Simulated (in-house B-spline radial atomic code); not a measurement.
# Tl: a fraction of an electron added to 6p

Aim: the energy of Tl as a fraction of an electron is added to 6p, to see how far it bends away from a straight line.

The numbers are computed with in-house B-spline radial atomic code version 1 (scalar-relativistic (spin-free one-electron X2C) revTPSS, spin-polarised, spherical fractional occupations, Fermi nucleus, basis-set limit), except any that are marked as measured or tabulated.

### Step 1. The system

| Property | Result |
| --- | --- |
| element | thallium (Z = 81) |
| charge | 0 |
| electrons | 81 |
| configuration | [Xe] 4f14 5d10 6s2 6p1 |
| Hamiltonian | scalar-relativistic (X2C) |
| nucleus | Fermi, rms radius 5.476 fm |

The outer shells:

[Xe] 4f14 5d10 6s2 6p1
```
[Xe] core
4f [↑↓][↑↓][↑↓][↑↓][↑↓][↑↓][↑↓]
5d [↑↓][↑↓][↑↓][↑↓][↑↓]
6s [↑↓]
6p [↑ ][  ][  ]
```

Where spins are not typed, each open shell is filled with up spins first.

### Step 2. The start, at fraction 0

Input settings:

```ini
Z = 81
electrons = 81.0
configuration = [Xe] 4f14 5d10 6s2 6p1
hamiltonian = x2c
method = revtpss,revtpss
spin_polarised = True
nucleus = fermi
rms_radius = 5.4759
mass_number = 205
atomic_mass = 204.974427318
speed_of_light = 137.035999084
```

Results of the run (chosen fields of its result record, rounded):

```text
{
  "status": "converged",
  "scf [iteration, energy, orbital gradient]": [
    [1, -20247.1402616, 0.133],
    [2, -20247.1441439, 0.00235],
    [3, -20247.1442132, 0.000756],
    [4, -20247.1442158, 0.000352],
    [5, -20247.144216, 7.79e-05],
    [6, -20247.144216, 7.49e-05],
    [7, -20247.1442162, 5.34e-06],
    [8, -20247.1442162, 1.73e-06],
    [9, -20247.1442162, 4.8e-07]
  ],
  "energy [hartree]": {"total": -20247.1442162, "kinetic": 23467.7878135, "nuclear": -51188.8083651, "coulomb": 7857.83710051, "xc": -383.960765033},
  "orbitals [hartree, bohr; first row names the columns]": [
    ["name", "occ", "eps", "<r>", "<r^2>", "<1/r>", "r_max"],
    ["1s up", 1.0, -3135.8735, 0.015455, 0.00033837, 111.1, 0.0090276],
    ["1s down", 1.0, -3135.8733, 0.015455, 0.00033837, 111.1, 0.0090276],
    ["2s up", 1.0, -558.14962, 0.067861, 0.0055188, 26.158, 0.057935],
    ["2s down", 1.0, -558.14963, 0.067861, 0.0055188, 26.158, 0.057935],
    ["2p up", 3.0, -482.31802, 0.061688, 0.0046713, 20.955, 0.047629],
    ["2p down", 3.0, -482.31791, 0.061688, 0.0046713, 20.955, 0.047629],
    ["3s up", 1.0, -133.30096, 0.17696, 0.035967, 9.3685, 0.16404],
    ["3s down", 1.0, -133.30086, 0.17696, 0.035967, 9.3685, 0.16404],
    ["3p up", 3.0, -111.33705, 0.17835, 0.037, 8.0, 0.16339],
    ["3p down", 3.0, -111.33693, 0.17835, 0.037, 8.0, 0.16339],
    ["3d up", 5.0, -87.521575, 0.16241, 0.030885, 7.3819, 0.13334],
    ["3d down", 5.0, -87.5215, 0.16241, 0.030885, 7.3819, 0.13334],
    ["4s up", 1.0, -29.782012, 0.39171, 0.17334, 3.9078, 0.36953],
    ["4s down", 1.0, -29.78191, 0.39171, 0.17334, 3.9078, 0.36953],
    ["4p up", 3.0, -22.535572, 0.41657, 0.19737, 3.3943, 0.38855],
    ["4p down", 3.0, -22.535445, 0.41657, 0.19737, 3.3943, 0.38855],
    ["4d up", 5.0, -13.751819, 0.44004, 0.22368, 3.0137, 0.39594],
    ["4d down", 5.0, -13.75164, 0.44003, 0.22368, 3.0137, 0.39594],
    ["5s up", 1.0, -4.8052854, 0.88016, 0.86878, 1.585, 0.81038],
    ["5s down", 1.0, -4.8049678, 0.88024, 0.86892, 1.5848, 0.81042],
    ["5p up", 3.0, -2.8223382, 1.0072, 1.1462, 1.3292, 0.90391],
    ["5p down", 3.0, -2.8222407, 1.0071, 1.1457, 1.3292, 0.90401],
    ["4f up", 7.0, -4.1765763, 0.46809, 0.26346, 2.6034, 0.35808],
    ["4f down", 7.0, -4.176319, 0.46808, 0.26345, 2.6034, 0.35808],
    ["5d up", 5.0, -0.56995951, 1.395, 2.2966, 0.94819, 1.1134],
    ["5d down", 5.0, -0.56650315, 1.3862, 2.2613, 0.95252, 1.1125],
    ["6s up", 1.0, -0.35724271, 2.4986, 7.1274, 0.51486, 2.093],
    ["6s down", 1.0, -0.33473375, 2.4785, 7.0292, 0.5211, 2.0725],
    ["6p up", 1.0, -0.093068364, 3.7482, 16.611, 0.33966, 2.8953]
  ],
  "sum_r [bohr^k]": {"-1": 657.5887, "1": 48.25594, "2": 70.26835}
}
```

Wall time 0.43 s (1 thread, shared host).

Meta-GGA runs start from a PBE run whose iterations are not counted.

### Step 3. 0.1 electron added to 6p

Settings: those of step 2 with these lines changed.

```diff
@@ -1,4 +1,4 @@
 Z = 81
-electrons = 81.0
-configuration = [Xe] 4f14 5d10 6s2 6p1
+electrons = 81.1
+configuration = [Xe] 4f14 5d10 6s2 6p1.1
 hamiltonian = x2c
```

Results of the run:

```text
{
  "status": "converged",
  "scf [iteration, energy, orbital gradient]": [
    [1, -20247.1486676, 0.133],
    [2, -20247.1525589, 0.00235],
    [3, -20247.1526285, 0.000756],
    [4, -20247.1526312, 0.000351],
    [5, -20247.1526314, 7.76e-05],
    [6, -20247.1526314, 7.55e-05],
    [7, -20247.1526316, 5.35e-06],
    [8, -20247.1526316, 1.7e-06],
    [9, -20247.1526316, 4.76e-07]
  ],
  "energy [hartree]": {"total": -20247.1526316, "kinetic": 23467.7928147, "nuclear": -51190.6844894, "coulomb": 7859.71456379, "xc": -383.975520581},
  "orbitals [hartree, bohr; first row names the columns]": [
    ["name", "occ", "eps", "<r>"],
    ["1s up", 1.0, -3135.8503, 0.015455],
    ["1s down", 1.0, -3135.85, 0.015455],
    ["2s up", 1.0, -558.12642, 0.067861],
    ["2s down", 1.0, -558.12644, 0.067861],
    ["2p up", 3.0, -482.29482, 0.061688],
    ["2p down", 3.0, -482.29471, 0.061688],
    ["3s up", 1.0, -133.27778, 0.17696],
    ["3s down", 1.0, -133.27767, 0.17696],
    ["3p up", 3.0, -111.31387, 0.17835],
    ["3p down", 3.0, -111.31374, 0.17835],
    ["3d up", 5.0, -87.498392, 0.16241],
    ["3d down", 5.0, -87.498312, 0.16241],
    ["4s up", 1.0, -29.758828, 0.39171],
    ["4s down", 1.0, -29.75872, 0.39171],
    ["4p up", 3.0, -22.512387, 0.41657],
    ["4p down", 3.0, -22.512255, 0.41657],
    ["4d up", 5.0, -13.728636, 0.44004],
    ["4d down", 5.0, -13.728448, 0.44003],
    ["5s up", 1.0, -4.7821063, 0.88015],
    ["5s down", 1.0, -4.7817722, 0.88024],
    ["5p up", 3.0, -2.7991174, 1.0072],
    ["5p down", 3.0, -2.7990198, 1.0071],
    ["4f up", 7.0, -4.153396, 0.46809],
    ["4f down", 7.0, -4.1531259, 0.46808],
    ["5d up", 5.0, -0.54679643, 1.3958],
    ["5d down", 5.0, -0.54317779, 1.3864],
    ["6s up", 1.0, -0.33592311, 2.5097],
    ["6s down", 1.0, -0.31206825, 2.487],
    ["6p up", 1.1, -0.07532834, 3.823]
  ],
  "sum_r [bohr^k]": {"-1": 657.6118, "1": 48.73695, "2": 72.91966},
  "energy_minus_base [hartree]": -0.00841536362
}
```

Wall time 0.34 s (1 thread, shared host).

energy_minus_base is the energy less that of the reference run.

### Step 4. 0.2 electron added to 6p

Settings: those of step 3 with these lines changed.

```diff
@@ -1,4 +1,4 @@
 Z = 81
-electrons = 81.1
-configuration = [Xe] 4f14 5d10 6s2 6p1.1
+electrons = 81.2
+configuration = [Xe] 4f14 5d10 6s2 6p1.2
 hamiltonian = x2c
```

Results of the run:

```text
{
  "status": "converged",
  "scf [iteration, energy, orbital gradient]": [
    [1, -20247.155327, 0.133],
    [2, -20247.1592277, 0.00235],
    [3, -20247.1592979, 0.000757],
    [4, -20247.1593005, 0.000351],
    [5, -20247.1593008, 7.69e-05],
    [6, -20247.1593008, 7.57e-05],
    [7, -20247.159301, 5.37e-06],
    [8, -20247.159301, 1.68e-06],
    [9, -20247.159301, 4.7e-07]
  ],
  "energy [hartree]": {"total": -20247.159301, "kinetic": 23467.7962016, "nuclear": -51192.4842642, "coulomb": 7861.51838638, "xc": -383.98962477},
  "orbitals [hartree, bohr; first row names the columns]": [
    ["name", "occ", "eps", "<r>"],
    ["1s up", 1.0, -3135.828, 0.015455],
    ["1s down", 1.0, -3135.8277, 0.015455],
    ["2s up", 1.0, -558.10416, 0.067861],
    ["2s down", 1.0, -558.10418, 0.067861],
    ["2p up", 3.0, -482.27256, 0.061688],
    ["2p down", 3.0, -482.27244, 0.061688],
    ["3s up", 1.0, -133.25553, 0.17696],
    ["3s down", 1.0, -133.25541, 0.17696],
    ["3p up", 3.0, -111.29162, 0.17835],
    ["3p down", 3.0, -111.29148, 0.17835],
    ["3d up", 5.0, -87.476143, 0.16241],
    ["3d down", 5.0, -87.476061, 0.16241],
    ["4s up", 1.0, -29.736579, 0.39171],
    ["4s down", 1.0, -29.736467, 0.39171],
    ["4p up", 3.0, -22.490138, 0.41657],
    ["4p down", 3.0, -22.49, 0.41657],
    ["4d up", 5.0, -13.706388, 0.44004],
    ["4d down", 5.0, -13.706193, 0.44003],
    ["5s up", 1.0, -4.7598601, 0.88015],
    ["5s down", 1.0, -4.7595124, 0.88023],
    ["5p up", 3.0, -2.7768349, 1.0072],
    ["5p down", 3.0, -2.7767379, 1.007],
    ["4f up", 7.0, -4.1311497, 0.46809],
    ["4f down", 7.0, -4.130869, 0.46808],
    ["5d up", 5.0, -0.52455203, 1.3964],
    ["5d down", 5.0, -0.52079801, 1.3865],
    ["6s up", 1.0, -0.31527593, 2.5202],
    ["6s down", 1.0, -0.2902506, 2.4951],
    ["6p up", 1.2, -0.058160827, 3.9067]
  ],
  "sum_r [bohr^k]": {"-1": 657.634, "1": 49.24205, "2": 75.86514},
  "energy_minus_base [hartree]": -0.0150847801
}
```

Run time: 0.34 s. Hardware: 1 thread, shared host.

### Step 5. 0.3 electron added to 6p

Settings: those of step 4 with these lines changed.

```diff
@@ -1,4 +1,4 @@
 Z = 81
-electrons = 81.2
-configuration = [Xe] 4f14 5d10 6s2 6p1.2
+electrons = 81.3
+configuration = [Xe] 4f14 5d10 6s2 6p1.3
 hamiltonian = x2c
```

Results of the run:

```text
{
  "status": "converged",
  "scf [iteration, energy, orbital gradient]": [
    [1, -20247.1603011, 0.133],
    [2, -20247.1642114, 0.00235],
    [3, -20247.1642824, 0.000757],
    [4, -20247.164285, 0.000351],
    [5, -20247.1642852, 7.57e-05],
    [6, -20247.1642853, 7.54e-05],
    [7, -20247.1642854, 5.38e-06],
    [8, -20247.1642854, 1.63e-06],
    [9, -20247.1642854, 4.62e-07]
  ],
  "energy [hartree]": {"total": -20247.1642854, "kinetic": 23467.7980848, "nuclear": -51194.1991068, "coulomb": 7863.23969616, "xc": -384.002959649},
  "orbitals [hartree, bohr; first row names the columns]": [
    ["name", "occ", "eps", "<r>"],
    ["1s up", 1.0, -3135.8068, 0.015455],
    ["1s down", 1.0, -3135.8065, 0.015455],
    ["2s up", 1.0, -558.08295, 0.067861],
    ["2s down", 1.0, -558.08297, 0.067861],
    ["2p up", 3.0, -482.25135, 0.061688],
    ["2p down", 3.0, -482.25123, 0.061688],
    ["3s up", 1.0, -133.23432, 0.17696],
    ["3s down", 1.0, -133.2342, 0.17696],
    ["3p up", 3.0, -111.27041, 0.17835],
    ["3p down", 3.0, -111.27027, 0.17835],
    ["3d up", 5.0, -87.454937, 0.16241],
    ["3d down", 5.0, -87.454852, 0.16241],
    ["4s up", 1.0, -29.715373, 0.39171],
    ["4s down", 1.0, -29.715257, 0.39171],
    ["4p up", 3.0, -22.468932, 0.41657],
    ["4p down", 3.0, -22.468789, 0.41657],
    ["4d up", 5.0, -13.685182, 0.44004],
    ["4d down", 5.0, -13.684981, 0.44003],
    ["5s up", 1.0, -4.7386545, 0.88014],
    ["5s down", 1.0, -4.7382958, 0.88023],
    ["5p up", 3.0, -2.7555986, 1.0072],
    ["5p down", 3.0, -2.7555027, 1.007],
    ["4f up", 7.0, -4.109945, 0.46809],
    ["4f down", 7.0, -4.1096558, 0.46808],
    ["5d up", 5.0, -0.50333619, 1.3969],
    ["5d down", 5.0, -0.49947275, 1.3866],
    ["6s up", 1.0, -0.29540646, 2.53],
    ["6s down", 1.0, -0.26938914, 2.5028],
    ["6p up", 1.3, -0.041643798, 4.0016]
  ],
  "sum_r [bohr^k]": {"-1": 657.6552, "1": 49.77662, "2": 79.1924},
  "energy_minus_base [hartree]": -0.0200692416
}
```

It took 0.34 s on 1 thread, shared host.

(Continued in part 2 of 2.)
